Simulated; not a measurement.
**Si3N2: one candidate of a structure search**

The task: take a trial cell of Si3N2 to zero force and stress.

Computed with an electronic-structure code (DFT PBE, scalar-relativistic, plane waves, PAW, unless a step's input says otherwise).

## (1) Starting point

The structure is hexagonal, space group P-62m (No. 189). Conventional cell: a = 3.811 Å, b = 3.811 Å, c = 5.231 Å, α = 90.00°, β = 90.00°, γ = 120.00°. Around Si (site symmetry m2m) lie 1 N at 1.53 Å. N (site symmetry -62m) has 3 Si at 1.53 Å in its first shell of neighbours. N (site symmetry -62m) is surrounded by 2 N at 2.62 Å.

Structure file:

```
CELL_PARAMETERS angstrom
3.81079 0.00000 0.00000
-1.90540 3.30024 0.00000
0.00000 0.00000 5.23054
ATOMIC_POSITIONS crystal
Si 0.59932 0.00000 0.00000
Si 0.00000 0.59932 0.00000
Si 0.40068 0.40068 0.00000
N 0.00000 0.00000 0.00000
N 0.00000 0.00000 0.50000
```

A structure generator made this guess: random cell by space group and Wyckoff sites (P-62m, No. 189). Lengths come from tabulated atomic sizes and are only a guess.

## (2) A first look at the guess

input.yaml reads:

```yaml
crystal:
  lattice:
    - [3.81079443, 0.0, 0.0]
    - [-1.90539721, 3.30024478, 0.0]
    - [0.0, 0.0, 5.23054394]
  atoms:
    - { symbol: Si, position: [0.59931573, 0.0, 0.0] }
    - { symbol: Si, position: [0.0, 0.59931573, 0.0] }
    - { symbol: Si, position: [0.40068427, 0.40068427, 0.0] }
    - { symbol: "N", position: [0.0, 0.0, 0.0] }
    - { symbol: "N", position: [0.0, 0.0, 0.5] }
basis:
  ecutwfc: 420
kpoints:
  mp_grid: { grid: [6, 6, 4] }
hamiltonian:
  xc: pbe
scf:
  occupations: { method: gaussian, width: 0.1 }
  lower_state_search: "off"
output:
  forces: true
  stress: true
  eigenvalues: true
```

Started as:

```console
> dft run input.yaml --threads 1 --pin off --max-ram 2560MiB --backend cpu --events-out ev --progress --plain --runs-dir out
```

Output, cut to the lines that bear on the results:

```text
Warning: RAYON_NUM_THREADS=1 ignored (pool sized by the plan → 1); use --threads N
[...]
Pseudopotentials: kind: paw
Pseudopotential: Si, paw, valence charge 4, recommended cutoff 420 eV (normal), Si.paw
Pseudopotential: N, paw, valence charge 5, recommended cutoff 420 eV (normal), N.paw
Functional definition: PBE
[...]
Crystal: 5 atoms, lattice volume = 65.782 Å³
Basis set: ecut = 420 eV, 1277 PW (Γ), exchange–correlation on 54×54×72 points (8 copies of the dense FFT grid, shifted against one another)
Bands: 16, of which v1, the nominal top of the filled ones, is band 11 counted from 1 (10 counted from 0)
Symmetry: 12 space group operations
Space group: P-62m (ITA 189), of the structure as read, at distance tolerance 4.0e-5 Å
[...]
Entropy (-TS):   -0.027423 eV (-5.485 meV/atom)
Fermi energy:    7.032292 eV
[...]
--- Forces (eV/Å), atoms counted from 1 ---
  atom   1  Si    -0.81490369     0.00000000     0.00000000
  atom   2  Si     0.40745184    -0.70572730     0.00000000
  atom   3  Si     0.40745185     0.70572730     0.00000000
  atom   4  N     -0.00000000     0.00000000     0.00000000
  atom   5  N      0.00000000     0.00000000     0.00000000
[...]
--- Stress (GPa, compression-positive) ---
      149.044824      -0.000000       0.000000
        0.000000     149.044824       0.000000
        0.000000       0.000000     -11.846287
  P = ⅓ Tr σ = 95.4145 GPa (954.145 kbar)
--- Band table (eV; the first three rows and the last of 21) ---
  k-point 0: bands = ["-14.1471", "-4.8208", "-3.8189", "-3.5118", "-3.5118", "-1.2954", "0.3568", "4.9404", "4.9404", "6.6733", "7.2127", "7.2127", "7.5430", "10.8058", "12.6139", "13.1032"]
[...]
```

Run time: 5.1 s. Hardware: 1 thread of Intel Xeon at 2.50GHz (Skylake/Cascade Lake), shared host; peak memory 0.34 GiB.

From the probe: pressure 95.4 GPa, largest force 0.81 eV/Å, gap on this mesh none (metal). A cheap, loose relaxation comes first.

## (3) Spin check on a coarse mesh

Changes to input.yaml since step 2:

```diff
@@ -9,4 +9,4 @@
     - { symbol: Si, position: [0.40068427, 0.40068427, 0.0] }
-    - { symbol: "N", position: [0.0, 0.0, 0.0] }
-    - { symbol: "N", position: [0.0, 0.0, 0.5] }
+    - { symbol: "N", position: [0.0, 0.0, 0.0], spin: 1.0 }
+    - { symbol: "N", position: [0.0, 0.0, 0.5], spin: 1.0 }
 basis:
@@ -24 +24,4 @@
   eigenvalues: true
+  populations: true
+magnetization:
+  spin_polarized: true
```

Started as:

```console
> dft run input.yaml --threads 1 --pin off --max-ram 2560MiB --backend cpu --events-out ev --progress --plain --runs-dir out
```

Output, cut to the lines that bear on the results:

```text
[...]
SCF converged after 15 iterations
Magnetization: 2.9327 μB (12.4663 up, 9.5337 down)
Absolute magnetization: 2.9327 μB (∫|ρ↑−ρ↓|, with the PAW one-centre terms)
Spin contamination: 0.0353 ħ² per cell (⟨S²⟩ above its minimum at these occupations)
[...]
  k-point 0 ↑: bands = ["-13.7372", "-6.6809", "-3.4131", "-3.0635", "-3.0635", "-1.1770", "0.8811", "5.2268", "5.2268", "5.4443", "5.4443", "5.8647", "6.9602", "10.5999", "12.9429", "13.3520", "13.3520"]
[...]
--- Löwdin populations: 5 sites ---
  site symbol       q [e]    m [muB]
     0     Si      3.3871     0.0784
     1     Si      3.3871     0.0784
     2     Si      3.3871     0.0784
     3      N      5.9796     0.1123
     4      N      5.2796     2.5544
  spilling = 0.026342 (of n_electrons = 22.000000)
```

Wall time 19 s (1 thread of Intel Xeon at 2.50GHz (Skylake/Cascade Lake), shared host); peak memory 0.37 GiB.

By site:

| atom | moment in the atom's sphere (μB) | Löwdin electrons |
| --- | --- | --- |
| Si1 | 0.02 | 3.39 |
| Si2 | 0.02 | 3.39 |
| Si3 | 0.02 | 3.39 |
| N4 | 0.08 | 5.98 |
| N5 | 2.22 | 5.28 |

The Löwdin counts miss 0.58 of the 22 electrons, which the atomic orbitals do not span, so they are no charges.

The same cell is solved with trial moments on N. The largest site moment that stays is 2.22 μB and the cell's total 2.93 μB. The workflow keeps spin only above 0.25 μB on a site, so spin is kept from here on.

## (4) Coarse relaxation

Changes to input.yaml since step 3:

```diff
@@ -27 +27,6 @@
   spin_polarized: true
+relax:
+  adjacent_minimum: "off"
+  f_tol: 0.04
+  max_steps: 70
+  cell: { stress_tol: 0.4 }
```

Started as:

```console
> dft run input.yaml --threads 1 --pin off --max-ram 2560MiB --backend cpu --events-out ev --progress --plain --runs-dir out
```

Output:

```text
Warning: RAYON_NUM_THREADS=1 ignored (pool sized by the plan → 1); use --threads N
Engine: dft, x86_64-unknown-linux-gnu
[... 4 set-up lines as earlier in the session ...]
  parameter kappa = 0.804
  parameter beta = 0.06672455060314922
  exchange = pbe_x(kappa = kappa, mu = beta*pi^2/3)
  correlation = pbe_c(beta = beta)
Crystal: 5 atoms, lattice volume = 65.782 Å³
Basis set: ecut = 420 eV, 1277 PW (Γ), exchange–correlation on 54×54×72 points (8 copies of the dense FFT grid, shifted against one another)
Bands: 17, of which v1, the nominal top of the filled ones, is band 11 counted from 1 (10 counted from 0)
[... 2 set-up lines as earlier in the session ...]
Magnetic group: BNS 189.221 (UNI 1451), of the structure as read, at distance tolerance 4.0e-5 Å
k-points: 21 of 144 (time reversal used)
Non-local potential: Si, projectors of the file, l = 0: 2, l = 1: 2, l = 2: 2
Non-local potential: N, projectors of the file, l = 0: 2, l = 1: 2, l = 2: 1
PAW form: soft (Blöchl's): semilocal exchange-correlation on the pseudo side does not see the compensation charge
PAW one-centre angular grid: Si, 110 points (default); XC on 64 Gauss nodes
PAW one-centre angular grid: N, 110 points (default); XC on 64 Gauss nodes
Starting moments: Σ|m| = 2 μB on 2 of 5 sites
Initial wavefunctions: pseudopotential atomic-orbital guess
Functional: x = pbe(κ = 0.804, μ = 0.2195149727645171), c = pbe(β = 0.06672455060314922)
SCF iter   1: F=—  HF=-2664.815563 eV  |F-HF|=—  |Δ(HF+E_count)|=         —  Δρ=1.14e-1 (↑1.07e-1 ↓1.14e-1)  dr2=7.11e1  dr2_m=4.55e-1  M=1.059 μB ∫|m|=1.073 μB  β_m=0.30  ethr=3.10e-3  ⟨swp⟩=7.9  Hψ=5355  notcnv=0
preconditioner: auto → Kerker (q_TF=auto, 2.273 Å⁻¹)  [metal: Δε(μ)=0.043 eV  Ē_g=10.795 eV  σ=0.100 eV  W_gap=0.23  n_scr=20 (ndim 8)  ℏωp=20.5 eV  f_vac=0.000  D(μ)=2.95/eV (n_scr^D=22)]
spin=Collinear: Kerker preconditioning applied to the charge; magnetization (m = ρ↑ − ρ↓) channel mixes plain (no charge-response kernel on spin).
SCF iter   2: F=—  HF=-2657.874052 eV  |F-HF|=—  |Δ(HF+E_count)|=    6.94e0  Δρ=6.53e-2 (↑6.53e-2 ↓5.32e-2)  dr2=4.93e0  dr2_m=1.27e0  M=2.366 μB ∫|m|=2.373 μB  β_m=0.30  ethr=3.10e-3  ⟨swp⟩=3.5  Hψ=1966  notcnv=0  defer=50
SCF iter   3: F=—  HF=-2657.321881 eV  |F-HF|=—  |Δ(HF+E_count)|=   5.52e-1  Δρ=4.70e-2 (↑4.70e-2 ↓4.33e-2)  dr2=2.87e0  dr2_m=8.93e-1  M=2.548 μB ∫|m|=2.555 μB  β_m=0.30  ethr=3.10e-3  ⟨swp⟩=2.8  Hψ=1625  notcnv=0  defer=46
SCF iter   4: F=—  HF=-2656.729651 eV  |F-HF|=—  |Δ(HF+E_count)|=   5.92e-1  Δρ=2.96e-2 (↑2.96e-2 ↓2.60e-2)  dr2=5.71e-1  dr2_m=3.95e-1  M=2.572 μB ∫|m|=2.573 μB  β_m=0.30  ethr=3.10e-3  ⟨swp⟩=2.9  Hψ=1555  notcnv=0  defer=46
SCF iter   5: F=—  HF=-2656.694813 eV  |F-HF|=—  |Δ(HF+E_count)|=   3.48e-2  Δρ=1.83e-2 (↑1.83e-2 ↓1.67e-2)  dr2=5.46e-2  dr2_m=1.75e-1  M=2.566 μB ∫|m|=2.567 μB  β_m=0.30  ethr=2.60e-3  ⟨swp⟩=2.9  Hψ=1574  notcnv=0  defer=48
SCF iter   6: F=—  HF=-2656.747533 eV  |F-HF|=—  |Δ(HF+E_count)|=   5.27e-2  Δρ=1.59e-2 (↑1.40e-2 ↓1.59e-2)  dr2=6.82e-2  dr2_m=1.27e-1  M=2.665 μB ∫|m|=2.665 μB  β_m=0.30  ethr=2.48e-4  ⟨swp⟩=1.5  Hψ=803  notcnv=0  defer=48
Mixer restart at iter 6: flushing history
spin-set hold released at iteration 6 (site moments contracting): the magnetisation degrees of freedom join the quasi-Newton model from the next iteration; the mixer history was flushed
SCF iter   7: F=—  HF=-2656.785326 eV  |F-HF|=—  |Δ(HF+E_count)|=   3.78e-2  Δρ=1.31e-2 (↑1.15e-2 ↓1.31e-2)  dr2=7.28e-2  dr2_m=8.52e-2  M=2.725 μB ∫|m|=2.725 μB  β_m=0.52  ethr=2.48e-4  ⟨swp⟩=1.1  Hψ=678  notcnv=0  defer=48
SCF iter   8: F=—  HF=-2656.840010 eV  |F-HF|=—  |Δ(HF+E_count)|=   5.47e-2  Δρ=3.66e-3 (↑3.66e-3 ↓1.41e-3)  dr2=2.05e-2  dr2_m=1.31e-3  M=2.856 μB ∫|m|=2.856 μB  β_m=0.68  ethr=2.48e-4  ⟨swp⟩=2.2  Hψ=1211  notcnv=0  defer=48
SCF iter   9: F=—  HF=-2656.839411 eV  |F-HF|=—  |Δ(HF+E_count)|=   5.99e-4  Δρ=1.44e-3 (↑1.43e-3 ↓1.44e-3)  dr2=2.18e-2  dr2_m=1.01e-4  M=2.906 μB ∫|m|=2.906 μB  β_m=0.68  ethr=9.33e-5  ⟨swp⟩=2.0  Hψ=1135  notcnv=0  defer=48
SCF iter  10: F=—  HF=-2656.838806 eV  |F-HF|=—  |Δ(HF+E_count)|=   6.05e-4  Δρ=7.75e-4 (↑6.76e-4 ↓7.75e-4)  dr2=1.46e-3  dr2_m=1.06e-4  M=2.896 μB ∫|m|=2.896 μB  β_m=0.84  ethr=9.33e-5  ⟨swp⟩=1.0  Hψ=705  notcnv=0  defer=48
SCF iter  11: F=—  HF=-2656.840000 eV  |F-HF|=—  |Δ(HF+E_count)|=   1.19e-3  Δρ=3.35e-4 (↑3.35e-4 ↓2.79e-4)  dr2=2.92e-4  dr2_m=1.94e-5  M=2.915 μB ∫|m|=2.915 μB  β_m=0.91  ethr=6.61e-6  ⟨swp⟩=2.5  Hψ=1151  notcnv=0  defer=48
SCF iter  12: F=—  HF=-2656.840319 eV  |F-HF|=—  |Δ(HF+E_count)|=   3.20e-4  Δρ=1.64e-4 (↑1.01e-4 ↓1.64e-4)  dr2=2.89e-5  dr2_m=4.93e-6  M=2.927 μB ∫|m|=2.927 μB  β_m=0.96  ethr=1.33e-6  ⟨swp⟩=2.0  Hψ=1072  notcnv=0  defer=48
SCF iter  13: F=—  HF=-2656.840303 eV  |F-HF|=—  |Δ(HF+E_count)|=   1.68e-5  Δρ=4.51e-5 (↑4.51e-5 ↓4.24e-5)  dr2=3.65e-6  dr2_m=5.77e-7  M=2.931 μB ∫|m|=2.931 μB  β_m=0.98  ethr=1.31e-7  ⟨swp⟩=2.0  Hψ=1149  notcnv=0  defer=48
SCF iter  14: F=—  HF=-2656.840306 eV  |F-HF|=—  |Δ(HF+E_count)|=   3.49e-6  Δρ=1.37e-5 (↑4.08e-6 ↓1.37e-5)  dr2=1.76e-7  dr2_m=3.13e-8  M=2.933 μB ∫|m|=2.933 μB  β_m=0.99  ethr=1.66e-8  ⟨swp⟩=2.0  Hψ=1105  notcnv=0  defer=48
SCF iter  15: F=-2656.840306 eV  HF=-2656.840306 eV  |F-HF|=3.86e-9  |Δ(HF+E_count)|=   1.15e-7  Δρ=3.31e-6 (↑1.15e-6 ↓3.31e-6)  dr2=9.35e-9  dr2_m=1.68e-9  M=2.933 μB ∫|m|=2.933 μB  ethr=4.55e-10  ⟨swp⟩=10.1  Hψ=4528  notcnv=0
SCF 1 converged in 15 iterations: F = -2656.840306 eV  dr2 = 9.35e-9
relax step   1: F+E_penalty+E_count = -2656.84030620 eV  Δ(F+E_penalty+E_count) = +0.000e0 eV  max|allowed force component| = 1.011e0 eV/Å  Δτ_max = 0.0000 Å  P = +101.926 GPa  Ω = 65.782 Å³  (15 SCF iters, dr2 threshold 1.00e-7 eV, accepted)
[... from here on, the SCF cycles and remarks between the steps are left out ...]
relax step   2: F+E_penalty+E_count = -2661.76362998 eV  Δ(F+E_penalty+E_count) = -4.923e0 eV  max|allowed force component| = 5.388e-1 eV/Å  Δτ_max = 0.0242 Å  P = +63.231 GPa  Ω = 72.437 Å³  energy of the carried Pulay correction = -1.136e-2 eV  (10 SCF iters, dr2 threshold 5.00e-7 eV, accepted)
relax step   3: F+E_penalty+E_count = -2664.85188665 eV  Δ(F+E_penalty+E_count) = -3.088e0 eV  max|allowed force component| = 1.272e-1 eV/Å  Δτ_max = 0.0194 Å  P = +35.259 GPa  Ω = 79.387 Å³  energy of the carried Pulay correction = -2.211e-2 eV  (10 SCF iters, dr2 threshold 5.00e-7 eV, accepted)
relax step   4: F+E_penalty+E_count = -2666.49259132 eV  Δ(F+E_penalty+E_count) = -1.641e0 eV  max|allowed force component| = 6.991e-2 eV/Å  Δτ_max = 0.0204 Å  P = +15.509 GPa  Ω = 86.755 Å³  energy of the carried Pulay correction = -3.246e-2 eV  (9 SCF iters, dr2 threshold 5.00e-7 eV, accepted)
relax step   5: F+E_penalty+E_count = -2667.11875351 eV  Δ(F+E_penalty+E_count) = -6.262e-1 eV  max|allowed force component| = 3.114e-1 eV/Å  Δτ_max = 0.0358 Å  P = +3.530 GPa  Ω = 94.207 Å³  energy of the carried Pulay correction = -4.197e-2 eV  (11 SCF iters, dr2 threshold 5.00e-7 eV, accepted)
relax step   6: F+E_penalty+E_count = -2667.15970467 eV  Δ(F+E_penalty+E_count) = -4.095e-2 eV  max|allowed force component| = 2.955e-2 eV/Å  Δτ_max = 0.0030 Å  P = -0.462 GPa  Ω = 96.944 Å³  energy of the carried Pulay correction = -4.525e-2 eV  (8 SCF iters, dr2 threshold 5.00e-7 eV, accepted)
relax step   7: F+E_penalty+E_count = -2667.16144882 eV  Δ(F+E_penalty+E_count) = -1.744e-3 eV  max|allowed force component| = 7.598e-3 eV/Å  Δτ_max = 0.0021 Å  P = +0.035 GPa  Ω = 96.534 Å³  energy of the carried Pulay correction = -4.477e-2 eV  (6 SCF iters, dr2 threshold 5.00e-7 eV, accepted)
relax step   8: F+E_penalty+E_count = -2667.56846803 eV  Δ(F+E_penalty+E_count) = -4.070e-1 eV  max|allowed force component| = 5.655e-2 eV/Å  Δτ_max = 0.0000 Å  P = +3.565 GPa  Ω = 96.534 Å³  stress off target by 4.57e0 GPa  SCF on the basis re-selected at this cell (its energy is not comparable with the rows above)  (9 SCF iters)
relax step   9: F+E_penalty+E_count = -2667.62734835 eV  Δ(F+E_penalty+E_count) = -5.888e-2 eV  max|allowed force component| = 8.193e-2 eV/Å  Δτ_max = 0.0087 Å  P = +0.612 GPa  Ω = 101.977 Å³  energy of the carried Pulay correction = -8.318e-3 eV  (8 SCF iters, dr2 threshold 5.00e-7 eV, accepted)
relax step  10: F+E_penalty+E_count = -2667.62896542 eV  Δ(F+E_penalty+E_count) = -1.617e-3 eV  max|allowed force component| = 6.858e-3 eV/Å  Δτ_max = 0.0044 Å  P = +0.276 GPa  Ω = 102.908 Å³  energy of the carried Pulay correction = -1.009e-2 eV  (6 SCF iters, dr2 threshold 5.00e-7 eV, accepted)
relax step  11: F+E_penalty+E_count = -2667.63038498 eV  Δ(F+E_penalty+E_count) = -1.420e-3 eV  max|allowed force component| = 1.241e-2 eV/Å  Δτ_max = 0.0000 Å  P = +0.051 GPa  Ω = 105.194 Å³  energy of the carried Pulay correction = -1.511e-2 eV  (6 SCF iters, dr2 threshold 5.00e-7 eV, accepted)
relax step  12: F+E_penalty+E_count = -2667.64759745 eV  Δ(F+E_penalty+E_count) = -1.721e-2 eV  max|allowed force component| = 1.352e-2 eV/Å  Δτ_max = 0.0000 Å  P = +0.097 GPa  Ω = 105.194 Å³  stress off target by 3.71e-1 GPa  SCF on the basis re-selected at this cell (its energy is not comparable with the rows above)  (7 SCF iters)
basis re-selected at this cell: Δ(F+E_penalty+E_count) = -1.721e-2 eV, ΔP = +0.047 GPa vs the last step (what re-selecting the basis moved, of the pressure what is left beyond the Pulay correction that the steps carried, after the strain that the cell walked since its last selection, with what the two solves' SCF thresholds leave and, on support functions, any second-order correction that the steps lacked; it is no measure of the basis error at this ecutwfc). The dense FFT grid was sized anew with the basis: this SCF ran on 32×32×40 points, the steps before it on 32×32×36, so part of this shift can come from that change (see relax.cell in the input reference). This SCF's stress stands 3.71e-1 GPa from its target on what of the cell is left free (relax.cell.stress_tol is 4.00e-1 GPa) and its largest allowed force component is 1.35e-2 eV/Å (relax.f_tol is 4.00e-2 eV/Å): within both
SCF converged after 7 iterations
Magnetization: 2.6664 μB (12.3332 up, 9.6668 down)
Absolute magnetization: 2.7475 μB (∫|ρ↑−ρ↓|, with the PAW one-centre terms)
Spin contamination: 0.1601 ħ² per cell (⟨S²⟩ above its minimum at these occupations)
Per-site moments (μB) at R_I (Å): [(-0.0009772172967460189, 0.7210619159834682), (-0.0009772172967460254, 0.7210619159834686), (-0.0009772172967459083, 0.7210619159834688), (0.07692142283386842, 0.7210619159834682), (2.36381076078744, 1.127431747785875)]
Free energy (F): -2667.647597 eV
Harris-Foulkes:  -2667.647597 eV  (|F-HF|=6.21e-10)
Internal energy: -2667.642111 eV  (E = F + TS)
E sigma→0 (E₀):  -2667.644854 eV
Entropy (-TS):   -0.005486 eV (-1.097 meV/atom)
Fermi energy:    3.531154 eV
--- Per-component energies (eV) ---
  E_band       = -69.892002
  E_kinetic    = 370.845217
  E_local      = -880.325513  (includes V_loc(G=0)·N_el)
  E_nonlocal   = 171.406401
  E_hartree    = 298.976621
  E_xc         = -280.622327
  E_vxc        = -285.752456  (∫ρ·V_xc dr)
  E_paw        = -1790.860872  (= ΣΔE_a)
  E_vpaw       = -44.019708  (= ΣTr[D̂ρ^β])
  E_aug_tail   = 0.000196  (compensation charges beyond the density's cutoff)
  E_ewald      = -557.061834
  E_smearing   = -0.005486  (= −TS)
  E_closure    = -0.000000  (closes the sum)
  Σ components = -2667.647597   (vs F -2667.647597, Δ=0.00e0)
--- Forces (eV/Å), atoms counted from 1 ---
  atom   1  Si    -0.01351989     0.00000000    -0.00000000
  atom   2  Si     0.00675995    -0.01170857    -0.00000000
  atom   3  Si     0.00675995     0.01170857    -0.00000000
  atom   4  N     -0.00000000     0.00000000     0.00000000
  atom   5  N      0.00000000    -0.00000000    -0.00000000
  max |Σ_I F_I| component: 9.00e-16 eV/Å
--- Stress (GPa, compression-positive) ---
       -0.039510       0.000000      -0.000000
        0.000000      -0.039510      -0.000000
       -0.000000      -0.000000       0.371437
  P = ⅓ Tr σ = 0.0975 GPa (0.975 kbar)
--- Band table (eV; the first three rows and the last of 42) ---
  k-point 0 ↑: bands = ["-14.1107", "-10.6098", "-5.7198", "-4.7807", "-4.7807", "-2.4041", "-0.5011", "0.0639", "0.0639", "0.9744", "0.9744", "1.9395", "3.4233", "6.5273", "6.5273", "6.9720", "7.5908"]
  k-point 1 ↑: bands = ["-14.0915", "-10.6762", "-5.7136", "-4.7719", "-4.7719", "-2.0259", "-0.4944", "0.0775", "0.0775", "0.9158", "0.9158", "1.3514", "3.2078", "6.5285", "6.5285", "7.5557", "7.5557"]
  k-point 2 ↑: bands = ["-14.0718", "-10.7417", "-5.7070", "-4.7630", "-4.7630", "-1.5096", "-0.4877", "0.0915", "0.0915", "0.6688", "0.8581", "0.8581", "3.0221", "6.5192", "6.5192", "7.5232", "7.5232"]
  k-point 20 ↓: bands = ["-13.6899", "-6.8775", "-6.8560", "-6.8560", "-1.5526", "-1.5526", "-0.4702", "0.1786", "1.9951", "1.9951", "4.3057", "5.1804", "5.1804", "5.3759", "5.3759", "7.1945", "8.6870"]
--- Relaxed structure (10 steps of the walk, 10 accepted, 2 SCFs on fresh bases) ---
  F+E_penalty+E_count = -2667.64759745 eV   max|allowed force component| = 1.352e-2 eV/Å   (the final SCF, on the basis selected at the relaxed cell)
  cell:  # Å, volume = 105.1943 Å³
    - [4.71392570110161, -3.5708908831955865e-9, 0.0]
    - [-2.356962847458323, 4.082379410491811, 0.0]
    - [0.0, 0.0, 5.466335746840608]
  atoms:
    - { symbol: Si, position: [0.629177675239101, 1.1443424423187489e-18, 0.0] }
    - { symbol: Si, position: [0.0, 0.6291776752391008, 0.0] }
    - { symbol: Si, position: [0.37082232476089927, 0.3708223247608994, 0.0] }
    - { symbol: N, position: [-1.2758339354811755e-19, 1.3140869754182425e-19, 0.0] }
    - { symbol: N, position: [-1.2758339354811363e-19, 1.3140869754182442e-19, 0.5000000000000001] }
--- Löwdin populations: 5 sites ---
  site symbol       q [e]    m [muB]
     0     Si      3.5664    -0.0319
     1     Si      3.5664    -0.0319
     2     Si      3.5664    -0.0319
     3      N      5.7921     0.0956
     4      N      5.2000     2.6667
  spilling = 0.014036 (of n_electrons = 22.000000)
```

Wall time 2.7 min (1 thread of Intel Xeon at 2.50GHz (Skylake/Cascade Lake), shared host); peak memory 0.4 GiB.

Relaxation path:

```
step  energy from step 1 (eV/cell)  largest force component (eV/Å)  pressure (GPa)  volume (Å³)
   1                        0.0000                          1.0110          101.93        65.78
   2                       -4.9233                          0.5388           63.23        72.44
   3                       -8.0116                          0.1272           35.26        79.39
   4                       -9.6523                          0.0699           15.51        86.75
   5                      -10.2784                          0.3114            3.53        94.21
   6                      -10.3194                          0.0295           -0.46        96.94
   7                      -10.3211                          0.0076            0.03        96.53
   8                      -10.7282                          0.0565            3.56        96.53
   9                      -10.7870                          0.0819            0.61       101.98
  10                      -10.7887                          0.0069            0.28       102.91
  11                      -10.7901                          0.0124            0.05       105.19
  12                      -10.8073                          0.0135            0.10       105.19
```

Step 1 is the start. Steps 8, 12 each repeat the geometry before them on a plane-wave basis chosen anew, so the energy can jump there without any move.

|  | before | after | change |
| --- | --- | --- | --- |
| a (Å) | 3.811 | 4.714 | +23.7 % |
| b (Å) | 3.811 | 4.714 | +23.7 % |
| c (Å) | 5.231 | 5.466 | +4.5 % |
| volume (Å³/atom) | 13.16 | 21.04 | +59.9 % |
| shortest distance (Å) | 1.527 | 1.748 | +14.5 % |
| space group (0.01 Å) | P-62m | P-62m | same |

The end holds layers, chains or molecules that no bond joins, and this functional has no dispersion term, so the space between them comes out too large.

The run keeps the 12 symmetry operations of the start, so it could not have lowered the symmetry.

By site:

```
atom  moment in the atom's sphere (μB)  Löwdin electrons
 Si1                              0.00              3.57
 Si2                              0.00              3.57
 Si3                              0.00              3.57
  N4                              0.08              5.79
  N5                              2.36              5.20
```

The Löwdin counts miss 0.31 of the 22 electrons, which the atomic orbitals do not span, so they are no charges.

(Part 1 of 2 ends here.)
